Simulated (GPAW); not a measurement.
Runs of GPAW 26.7.0 on GaB. It takes space group P4/mmm (No. 123, tetragonal). The conventional cell has a = 2.718 Å, b = 2.718 Å, c = 3.236 Å, α = 90.00°, β = 90.00°, γ = 90.00°. Around Ga (site symmetry 4/mmm) lie 8 B at 2.51 Å and 4 Ga at 2.72 Å. B (site symmetry 4/mmm) has 8 Ga at 2.51 Å and 4 B at 2.72 Å as nearest neighbours. The cell was built by a generator and needn't be a form met in nature.

```csv
task,level,potentials or basis,cell,band path,band points,eigensolver,optimizer,fmax,gap on the mesh (eV),pressure (GPa),relaxed volume (Å³/atom)
band structure,RPBE,"the program's PAW data sets (release 1.2.1) made for this functional, pw",as given,"GXMGZRAZ,XR,MA",100,-,-,-,-,3.4,-
single point,PBE,"GPAW PAW data sets (gpaw-data 1.2.1), pw",as given,-,-,-,-,-,none,1.0,-
single point,vdW-DF2,"GPAW PAW data sets (gpaw-data 1.2.1), pw",as given,-,-,-,-,-,none,-,-
relaxation of cell and atoms,BLYP+D4,"PAW data sets generated in the run's folder for this functional, pw",relaxed,-,-,davidson,BFGS,0.02 eV/Å,none,0.2,(a)
single point,TPSS,"GPAW PAW data sets (gpaw-data 1.2.1), pw",as given,-,-,davidson,-,-,none,-1.0,-
single point,vdW-DF-cx,"GPAW PAW data sets (gpaw-data 1.2.1), pw",as given,-,-,-,-,-,none,-,-
band structure,revPBE,"the program's PAW data sets (release 1.2.1) made for this functional, pw",as given,"GXMGZRAZ,XR,MA",100,-,-,-,-,2.8,-
single point,LDA,"the program's PAW data sets (release 1.2.1) made for this functional, pw",as given,-,-,-,-,-,none,-5.9,-
relaxation of cell and atoms,BLYP,"PAW data sets generated in the run's folder for this functional, pw",relaxed,-,-,davidson,BFGS,0.02 eV/Å,none,0.0,13.16
single point,PW91,"PAW data sets generated in the run's folder for this functional, pw",as given,-,-,-,-,-,none,1.6,-
single point,BLYP,"PAW data sets generated in the run's folder for this functional, pw",as given,-,-,davidson,-,-,none,(c),-
relaxation of cell and atoms,BLYP+D3(BJ),"PAW data sets generated in the run's folder for this functional, pw",relaxed,-,-,davidson,BFGS,0.02 eV/Å,none,-0.2,(b)
```

Alike in all rows: no spin polarisation; k mesh 10 × 10 × 8; cutoff (eV) 800; smearing fermi-dirac 0.05 eV.

Question: Estimate the missing entries.

Answer: (a) 11.74; (b) 12.13; (c) 8.9.

Caveats: the PAW data sets were made with another functional, which shifts forces and pressure a little (some runs); the real-space grid changes only in steps as the cell moves (some runs); pairwise dispersion overbinds metals, which lowers pressure and volume (some runs).

A k mesh can miss the band edges, and the runs leave out spin-orbit coupling on Ga.

A gap of «none» marks a metal or a gap under the smearing width.

Not every run made on this cell is shown here.

Run times: 12 timed runs behind this (inputs of 2 atoms) took 18 s to 2.7 min of wall time each (median 24 s), on one thread of Arm Neoverse V1 or Intel Xeon 6975P-C (Granite Rapids). For example: revPBE band structure, 18 s; BLYP single point, 23 s; LDA single point, 23 s; PW91 single point, 26 s; BLYP+D4 cell relaxation, 66 s; BLYP cell relaxation, 2.7 min. Each time covers all that its run computed. The hosts were shared, so the times are rough.
